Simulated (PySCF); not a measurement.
# C₃H₉BS: core binding energies at several levels of theory

Aim: compute the core binding energies of C₃H₉BS (`CCBSC`) at several levels, and see how far they spread and what each costs.

Computed with PySCF 2.14.0, with density-fitted response routines of our own, on a single molecule in the gas phase. Atoms count from 0, in the outputs and in this text.

### 1 The starting structure

14 atoms, charge 0, multiplicity 1; geometry from: GFN2-xTB. The atoms were then displaced at random by about 0.01 Å, so the start is not that level's minimum.

Bonds of the start (Å): C0–C1 1.53, C1–B2 1.57, B2–S3 1.80, S3–C4 1.80, C0–H5 1.12, C0–H6 1.08, C0–H7 1.07, C1–H8 1.11, C1–H9 1.08, B2–H10 1.19, C4–H11 1.10, C4–H12 1.08, C4–H13 1.06.

### 2 Optimising the geometry at PBE0-D3(BJ)/def2-SVP

Job settings and geometry (Å):

```
{"job": {"xc": "PBE0", "basis": "def2-SVP", "d3": "d3bj", "grid": 1, "shake": 0.01, "kind": "geom"}, "charge": 0, "multiplicity": 1}
C     -2.387950    -0.051430    -0.115930
C     -1.275340     0.975840    -0.324390
B      0.122660     0.458870     0.157260
S      1.601130     0.773150    -0.824880
C      2.931800     0.060080     0.161170
H     -3.365930     0.409100    -0.421690
H     -2.466710    -0.324130     0.924450
H     -2.220100    -0.912890    -0.722480
H     -1.516950     1.886010     0.271940
H     -1.256460     1.285470    -1.360530
H      0.263500    -0.119600     1.185280
H      3.158000     0.735870     1.005610
H      2.622860    -0.903360     0.528250
H      3.782330    -0.008040    -0.471810
```

The run is started by

```console
$ OMP_NUM_THREADS=1 python probes_run.py task.json out
```

The driver reads the jobs from task.json and runs them one after another.

The log of the run:

```text
step   0  E = -542.25511494  max force = 0.036446
step   1  E = -542.25938164  max force = 0.004824
step   2  E = -542.25962304  max force = 0.000536
step   3  E = -542.25963460  max force = 0.000664
step   4  E = -542.25964352  max force = 0.000524
step   5  E = -542.25964650  max force = 0.000257
optimisation converged
```

Wall time 16 s (1 thread of AMD EPYC 9R45, shared host); peak memory 0.52 GiB.

The steps of the relaxation:

| step | energy from step 0 (eV) | largest force component (eV/Å) |
| --- | --- | --- |
| 0 | 0.0000 | 1.8741 |
| 1 | -0.1161 | 0.2481 |
| 2 | -0.1227 | 0.0276 |
| 3 | -0.1230 | 0.0341 |
| 4 | -0.1232 | 0.0269 |
| 5 | -0.1233 | 0.0132 |

Close pairs (by a distance rule), those that changed most:

| bond | before (Å) | after (Å) | change (Å) |
| --- | --- | --- | --- |
| C4–H13 | 1.062 | 1.098 | +0.035 |
| C0–H7 | 1.067 | 1.101 | +0.035 |
| B2–S3 | 1.803 | 1.773 | -0.030 |
| B2–H10 | 1.188 | 1.212 | +0.024 |
| C0–H6 | 1.078 | 1.101 | +0.023 |
| C0–H5 | 1.123 | 1.101 | -0.022 |
| C1–H9 | 1.082 | 1.103 | +0.021 |
| C4–H12 | 1.076 | 1.098 | +0.021 |

The end geometry stands in the next job.

| at the end point | value |
| --- | --- |
| point group (found at 0.08 Å tolerance) | C1 |
| rotational constants (GHz, main isotopes) | 12.259, 1.590, 1.507 |
| dipole moment (D) | 1.06 |

### 3 Core holes by ΔSCF: SCAN, X2C

Job settings and geometry (Å):

```
{"job": {"kind": "xps"}, "charge": 0, "multiplicity": 1}
C     -2.405947     0.099760    -0.055434
C     -1.251000     1.078114    -0.279616
B      0.137484     0.517034     0.191282
S      1.523699     0.554372    -0.912986
C      2.902363    -0.138559     0.047257
H     -3.375787     0.542795    -0.330721
H     -2.469803    -0.212584     0.998846
H     -2.281072    -0.813684    -0.658101
H     -1.428760     1.988290     0.326657
H     -1.227308     1.416016    -1.329122
H      0.291480     0.053937     1.301009
H      3.170926     0.530828     0.874855
H      2.639906    -1.128285     0.442371
H      3.762520    -0.236264    -0.627939
```

Level: delta-SCF UKS SCAN, pcX-2 on the ionised atom, pcseg-1 elsewhere, spin-free X2C.

The log of the run:

```text
ground state, core basis on atom 0 (C), 150 functions
  cycle   1  E = -543.67067055  |g| = 4.75e-01
  cycle   2  E = -543.62702541  |g| = 6.20e-01
  cycle   3  E = -543.73388653  |g| = 6.92e-02
  cycle   4  E = -543.73493480  |g| = 3.53e-02
  cycle   5  E = -543.73531005  |g| = 1.15e-02
  cycle   6  E = -543.73534913  |g| = 3.55e-03
  cycle   7  E = -543.73535421  |g| = 7.56e-04
  cycle   8  E = -543.73535334  |g| = 2.82e-04
  E(ground) = -543.75623994 Eh
hole in C 1s of atom 0
  cycle   1  E = -532.49986429  |g| = 1.50e+00
  cycle   2  E = -531.81690801  |g| = 1.80e+00
  cycle   3  E = -532.99393697  |g| = 3.63e-01
  cycle   4  E = -532.99572841  |g| = 3.08e-01
  cycle   5  E = -533.05798343  |g| = 6.88e-02
  cycle   6  E = -533.06080909  |g| = 1.84e-02
  cycle   7  E = -533.06100990  |g| = 6.07e-03
  cycle   8  E = -533.06103186  |g| = 2.75e-03
  cycle   9  E = -533.06103677  |g| = 1.30e-03
  cycle  10  E = -533.06103899  |g| = 5.04e-04
  cycle  11  E = -533.06103825  |g| = 2.33e-04
  E(ion) = -533.08110305 Eh   <S^2> = 0.7683   hole on atom = 1.000   binding energy = 290.485 eV
ground state, core basis on atom 1 (C), 150 functions
  cycle   1  E = -543.73487468  |g| = 5.89e-02
  cycle   2  E = -543.73481441  |g| = 2.53e-02
  cycle   3  E = -543.73486514  |g| = 2.06e-02
  cycle   4  E = -543.73497361  |g| = 8.61e-04
  cycle   5  E = -543.73497413  |g| = 2.38e-04
  E(ground) = -543.75629319 Eh
hole in C 1s of atom 1
  cycle   1  E = -532.50936285  |g| = 1.51e+00
  cycle   2  E = -531.72832699  |g| = 1.86e+00
  cycle   3  E = -532.97859243  |g| = 4.22e-01
  cycle   4  E = -532.98508498  |g| = 3.69e-01
  cycle   5  E = -533.07666635  |g| = 6.29e-02
  cycle   6  E = -533.07865775  |g| = 2.10e-02
  cycle   7  E = -533.07886842  |g| = 9.37e-03
  cycle   8  E = -533.07891787  |g| = 2.80e-03
  cycle   9  E = -533.07892368  |g| = 1.08e-03
  cycle  10  E = -533.07892366  |g| = 4.80e-04
  E(ion) = -533.09890705 Eh   <S^2> = 0.7675   hole on atom = 1.000   binding energy = 290.002 eV
ground state, core basis on atom 2 (B), 150 functions
  cycle   1  E = -543.72796411  |g| = 5.36e-02
  cycle   2  E = -543.72728750  |g| = 5.54e-02
  cycle   3  E = -543.72811590  |g| = 2.31e-02
  cycle   4  E = -543.72828618  |g| = 5.39e-03
  cycle   5  E = -543.72829317  |g| = 5.65e-04
  cycle   6  E = -543.72829381  |g| = 1.78e-04
  E(ground) = -543.75087305 Eh
hole in B 1s of atom 2
  cycle   1  E = -536.11616215  |g| = 1.17e+00
  cycle   2  E = -534.56101767  |g| = 1.94e+00
  cycle   3  E = -536.35224647  |g| = 5.20e-01
  cycle   4  E = -536.42725984  |g| = 4.10e-01
  cycle   5  E = -536.54119690  |g| = 7.73e-02
  cycle   6  E = -536.54423445  |g| = 3.93e-02
  cycle   7  E = -536.54526428  |g| = 1.44e-02
  cycle   8  E = -536.54548854  |g| = 9.94e-03
  cycle   9  E = -536.54560890  |g| = 6.73e-03
  cycle  10  E = -536.54568796  |g| = 4.34e-03
  cycle  11  E = -536.54571063  |g| = 1.50e-03
  cycle  12  E = -536.54571321  |g| = 5.39e-04
  cycle  13  E = -536.54571397  |g| = 2.31e-04
  E(ion) = -536.56966190 Eh   <S^2> = 0.8826   hole on atom = 1.000   binding energy = 195.411 eV
ground state, core basis on atom 3 (S), 161 functions
  cycle   1  E = -543.88382639  |g| = 4.05e-01
  cycle   2  E = -543.88381506  |g| = 3.42e-02
  cycle   3  E = -543.88347145  |g| = 4.63e-02
  cycle   4  E = -543.88407686  |g| = 5.65e-03
  cycle   5  E = -543.88408254  |g| = 1.03e-03
  cycle   6  E = -543.88408094  |g| = 3.48e-04
  E(ground) = -543.89134056 Eh
hole in S 1s of atom 3
  cycle   1  E = -451.64740375  |g| = 5.08e+00
  cycle   2  E = -451.45049777  |g| = 2.37e+00
  cycle   3  E = -451.37122066  |g| = 1.50e+00
  cycle   4  E = -452.76877790  |g| = 4.08e-01
  cycle   5  E = -452.83760987  |g| = 2.23e-01
  cycle   6  E = -452.86619988  |g| = 5.19e-02
  cycle   7  E = -452.86731898  |g| = 2.40e-02
  cycle   8  E = -452.86760594  |g| = 5.79e-03
  cycle   9  E = -452.86762203  |g| = 1.98e-03
  cycle  10  E = -452.86762365  |g| = 6.63e-04
  cycle  11  E = -452.86762344  |g| = 2.43e-04
  E(ion) = -452.86633541 Eh   <S^2> = 0.7514   hole on atom = 1.000   binding energy = 2476.917 eV
hole in S 2p of atom 3
  cycle   1  E = -537.20043544  |g| = 1.52e+00
  cycle   2  E = -536.97636780  |g| = 1.37e+00
  cycle   3  E = -537.57372702  |g| = 3.51e-01
  cycle   4  E = -537.63593175  |g| = 1.35e-01
  cycle   5  E = -537.64423230  |g| = 5.42e-02
  cycle   6  E = -537.64577651  |g| = 1.33e-02
  cycle   7  E = -537.64584716  |g| = 7.99e-03
  cycle   8  E = -537.64588250  |g| = 1.56e-03
  cycle   9  E = -537.64588620  |g| = 9.50e-04
  cycle  10  E = -537.64588573  |g| = 4.50e-04
  E(ion) = -537.65920885 Eh   <S^2> = 0.7550   hole on atom = 1.001   binding energy = 169.585 eV
  2p3/2 = 169.037 eV   2p1/2 = 170.272 eV
ground state, core basis on atom 4 (C), 150 functions
  cycle   1  E = -543.73531789  |g| = 6.50e-02
  cycle   2  E = -543.73467306  |g| = 5.70e-02
  cycle   3  E = -543.73539957  |g| = 2.81e-02
  cycle   4  E = -543.73564091  |g| = 5.28e-03
  cycle   5  E = -543.73564987  |g| = 7.54e-04
  cycle   6  E = -543.73564987  |g| = 8.52e-05
  E(ground) = -543.75661817 Eh
hole in C 1s of atom 4
  cycle   1  E = -532.45644876  |g| = 1.50e+00
  cycle   2  E = -531.16587824  |g| = 2.08e+00
  cycle   3  E = -532.84651879  |g| = 5.46e-01
  cycle   4  E = -532.94891156  |g| = 3.53e-01
  cycle   5  E = -533.02713130  |g| = 7.00e-02
  cycle   6  E = -533.02933953  |g| = 1.62e-02
  cycle   7  E = -533.02949244  |g| = 6.04e-03
  cycle   8  E = -533.02951898  |g| = 2.34e-03
  cycle   9  E = -533.02952384  |g| = 1.25e-03
  cycle  10  E = -533.02952511  |g| = 4.96e-04
  E(ion) = -533.05120126 Eh   <S^2> = 0.7737   hole on atom = 1.000   binding energy = 291.309 eV
```

It took 20 s on 1 thread of AMD EPYC 9R45, shared host; peak memory 0.54 GiB.

Binding energies by hole, beside the orbital energy of the ground state; the difference holds orbital relaxation and, for a density functional, its self-interaction error:

| hole | stands for | environment | ΔSCF (eV; 2p as the shell's mean) | −ε (eV) | ⟨S²⟩ |
| --- | --- | --- | --- | --- | --- |
| C1s on C0 | C0 | methyl carbon | 290.49 | 273.4 | 0.768 |
| C1s on C1 | C1 | sp3 CH2 bonded to B | 290.00 | 273.1 | 0.768 |
| B1s on B2 | B2 | boron bonded to C, S, H | 195.41 (doubtful) | 180.2 | 0.883 |
| S1s on S3 | S3 | sulfur bonded to C, B | 2476.92 | 2414.9 | 0.751 |
| S2p on S3 | S3 | sulfur bonded to C, B | 169.45 | 158.0 | 0.755 |
| C1s on C4 | C4 | methyl carbon bonded to S | 291.31 | 274.6 | 0.774 |

Doubtful: the ion did not converge, its hole moved, or its ⟨S²⟩ is well above 0.75.

With the spin-orbit splitting: S3 2p3/2 169.04, 2p1/2 170.27 eV. The table gives each 2p level as the mean over the whole 2p shell (two parts 2p3/2, one part 2p1/2), which differs a little from the single hole in the log.

### 4 Core holes by ΔSCF: B3LYP, X2C

Same as in step 3 but for these lines:

```diff
@@ -1,2 +1,2 @@
-{"job": {"kind": "xps"}, "charge": 0, "multiplicity": 1}
+{"job": {"kind": "xps", "xc": "B3LYP"}, "charge": 0, "multiplicity": 1}
 C     -2.405947     0.099760    -0.055434
```

With the program's defaults for keys left out, this is: delta-SCF UKS B3LYP, pcX-2 on the ionised atom, pcseg-1 elsewhere, spin-free X2C.

The log of the run:

```text
ground state, core basis on atom 0 (C), 150 functions
  cycle   1  E = -543.79036653  |g| = 3.77e-01
  cycle   2  E = -543.77652721  |g| = 4.50e-01
  cycle   3  E = -543.83136947  |g| = 4.19e-02
  cycle   4  E = -543.83175050  |g| = 2.02e-02
  cycle   5  E = -543.83187358  |g| = 5.75e-03
  cycle   6  E = -543.83188393  |g| = 1.54e-03
  cycle   7  E = -543.83188390  |g| = 2.21e-04
  E(ground) = -543.83155282 Eh
hole in C 1s of atom 0
  cycle   1  E = -532.59918712  |g| = 1.51e+00
  cycle   2  E = -532.11943711  |g| = 1.70e+00
  cycle   3  E = -533.12058867  |g| = 2.66e-01
  cycle   4  E = -533.14377809  |g| = 1.13e-01
  cycle   5  E = -533.15147472  |g| = 3.56e-02
  cycle   6  E = -533.15227084  |g| = 6.21e-03
  cycle   7  E = -533.15229745  |g| = 1.97e-03
  cycle   8  E = -533.15230037  |g| = 1.06e-03
  cycle   9  E = -533.15230204  |g| = 4.91e-04
  E(ion) = -533.15198157 Eh   <S^2> = 0.7600   hole on atom = 1.000   binding energy = 290.606 eV
ground state, core basis on atom 1 (C), 150 functions
  cycle   1  E = -543.83131835  |g| = 4.15e-02
  cycle   2  E = -543.83130676  |g| = 1.29e-02
  cycle   3  E = -543.83130380  |g| = 1.31e-02
  cycle   4  E = -543.83134727  |g| = 1.18e-03
  cycle   5  E = -543.83134630  |g| = 1.68e-04
  E(ground) = -543.83115707 Eh
hole in C 1s of atom 1
  cycle   1  E = -532.60950676  |g| = 1.52e+00
  cycle   2  E = -532.04048111  |g| = 1.76e+00
  cycle   3  E = -533.12228544  |g| = 3.10e-01
  cycle   4  E = -533.14634411  |g| = 1.92e-01
  cycle   5  E = -533.17041868  |g| = 3.28e-02
  cycle   6  E = -533.17102704  |g| = 7.28e-03
  cycle   7  E = -533.17105686  |g| = 2.35e-03
  cycle   8  E = -533.17105997  |g| = 1.02e-03
  cycle   9  E = -533.17106142  |g| = 4.41e-04
  E(ion) = -533.17088567 Eh   <S^2> = 0.7595   hole on atom = 1.000   binding energy = 290.081 eV
ground state, core basis on atom 2 (B), 150 functions
  cycle   1  E = -543.82629910  |g| = 3.38e-02
  cycle   2  E = -543.82627397  |g| = 1.73e-02
  cycle   3  E = -543.82631811  |g| = 1.20e-02
  cycle   4  E = -543.82636302  |g| = 1.91e-03
  cycle   5  E = -543.82636293  |g| = 2.47e-04
  E(ground) = -543.82593246 Eh
hole in B 1s of atom 2
  cycle   1  E = -536.19873331  |g| = 1.17e+00
  cycle   2  E = -534.91659296  |g| = 1.84e+00
  cycle   3  E = -536.48805679  |g| = 4.63e-01
  cycle   4  E = -536.58478325  |g| = 2.69e-01
  cycle   5  E = -536.63149323  |g| = 4.83e-02
  cycle   6  E = -536.63278940  |g| = 1.87e-02
  cycle   7  E = -536.63304892  |g| = 5.71e-03
  cycle   8  E = -536.63313768  |g| = 3.65e-03
  cycle   9  E = -536.63321465  |g| = 2.47e-03
  cycle  10  E = -536.63325174  |g| = 1.30e-03
  cycle  11  E = -536.63325395  |g| = 5.31e-04
  cycle  12  E = -536.63325371  |g| = 1.55e-04
  E(ion) = -536.63282983 Eh   <S^2> = 0.8103   hole on atom = 1.000   binding energy = 195.734 eV
ground state, core basis on atom 3 (S), 161 functions
  cycle   1  E = -543.96811288  |g| = 2.23e-01
  cycle   2  E = -543.96822922  |g| = 3.83e-02
  cycle   3  E = -543.96826089  |g| = 2.36e-02
  cycle   4  E = -543.96835457  |g| = 5.82e-03
  cycle   5  E = -543.96836258  |g| = 1.44e-03
  cycle   6  E = -543.96836470  |g| = 1.06e-04
  E(ground) = -543.96805961 Eh
hole in S 1s of atom 3
  cycle   1  E = -451.81313507  |g| = 5.14e+00
  cycle   2  E = -452.17335681  |g| = 2.17e+00
  cycle   3  E = -452.67885962  |g| = 8.36e-01
  cycle   4  E = -452.98153375  |g| = 2.70e-01
  cycle   5  E = -453.01839906  |g| = 6.77e-02
  cycle   6  E = -453.02072659  |g| = 1.31e-02
  cycle   7  E = -453.02080689  |g| = 3.98e-03
  cycle   8  E = -453.02081533  |g| = 5.91e-04
  cycle   9  E = -453.02081614  |g| = 2.06e-04
  E(ion) = -453.02055658 Eh   <S^2> = 0.7515   hole on atom = 1.000   binding energy = 2474.808 eV
hole in S 2p of atom 3
  cycle   1  E = -537.31293594  |g| = 1.52e+00
  cycle   2  E = -537.27240894  |g| = 1.24e+00
  cycle   3  E = -537.71985823  |g| = 2.11e-01
  cycle   4  E = -537.74105957  |g| = 9.30e-02
  cycle   5  E = -537.74527632  |g| = 2.59e-02
  cycle   6  E = -537.74562937  |g| = 2.83e-03
  cycle   7  E = -537.74563345  |g| = 1.22e-03
  cycle   8  E = -537.74563463  |g| = 3.02e-04
  E(ion) = -537.74536565 Eh   <S^2> = 0.7529   hole on atom = 1.001   binding energy = 169.328 eV
  2p3/2 = 168.828 eV   2p1/2 = 170.051 eV
ground state, core basis on atom 4 (C), 150 functions
  cycle   1  E = -543.83205920  |g| = 4.23e-02
  cycle   2  E = -543.83201987  |g| = 1.82e-02
  cycle   3  E = -543.83202839  |g| = 1.71e-02
  cycle   4  E = -543.83211434  |g| = 1.35e-03
  cycle   5  E = -543.83211443  |g| = 2.73e-04
  E(ground) = -543.83172737 Eh
hole in C 1s of atom 4
  cycle   1  E = -532.56010582  |g| = 1.51e+00
  cycle   2  E = -531.77294862  |g| = 1.89e+00
  cycle   3  E = -533.06248499  |g| = 3.48e-01
  cycle   4  E = -533.10464266  |g| = 1.81e-01
  cycle   5  E = -533.12380717  |g| = 3.86e-02
  cycle   6  E = -533.12457340  |g| = 7.04e-03
  cycle   7  E = -533.12460689  |g| = 2.21e-03
  cycle   8  E = -533.12461094  |g| = 1.02e-03
  cycle   9  E = -533.12461181  |g| = 4.53e-04
  E(ion) = -533.12420137 Eh   <S^2> = 0.7621   hole on atom = 1.000   binding energy = 291.367 eV
```

It took 23 s on 1 thread of AMD EPYC 9R45, shared host; peak memory 0.62 GiB.

Binding energies by hole, beside the orbital energy of the ground state; the difference holds orbital relaxation and, for a density functional, its self-interaction error:

| hole | stands for | environment | ΔSCF (eV; 2p as the shell's mean) | −ε (eV) | ⟨S²⟩ |
| --- | --- | --- | --- | --- | --- |
| C1s on C0 | C0 | methyl carbon | 290.61 | 276.7 | 0.760 |
| C1s on C1 | C1 | sp3 CH2 bonded to B | 290.08 | 276.5 | 0.760 |
| B1s on B2 | B2 | boron bonded to C, S, H | 195.73 | 183.8 | 0.810 |
| S1s on S3 | S3 | sulfur bonded to C, B | 2474.81 | 2425.1 | 0.752 |
| S2p on S3 | S3 | sulfur bonded to C, B | 169.24 | 160.3 | 0.753 |
| C1s on C4 | C4 | methyl carbon bonded to S | 291.37 | 277.8 | 0.762 |

With the spin-orbit splitting: S3 2p3/2 168.83, 2p1/2 170.05 eV. The table gives each 2p level as the mean over the whole 2p shell (two parts 2p3/2, one part 2p1/2), which differs a little from the single hole in the log.

(Part 1 of 4 ends here.)
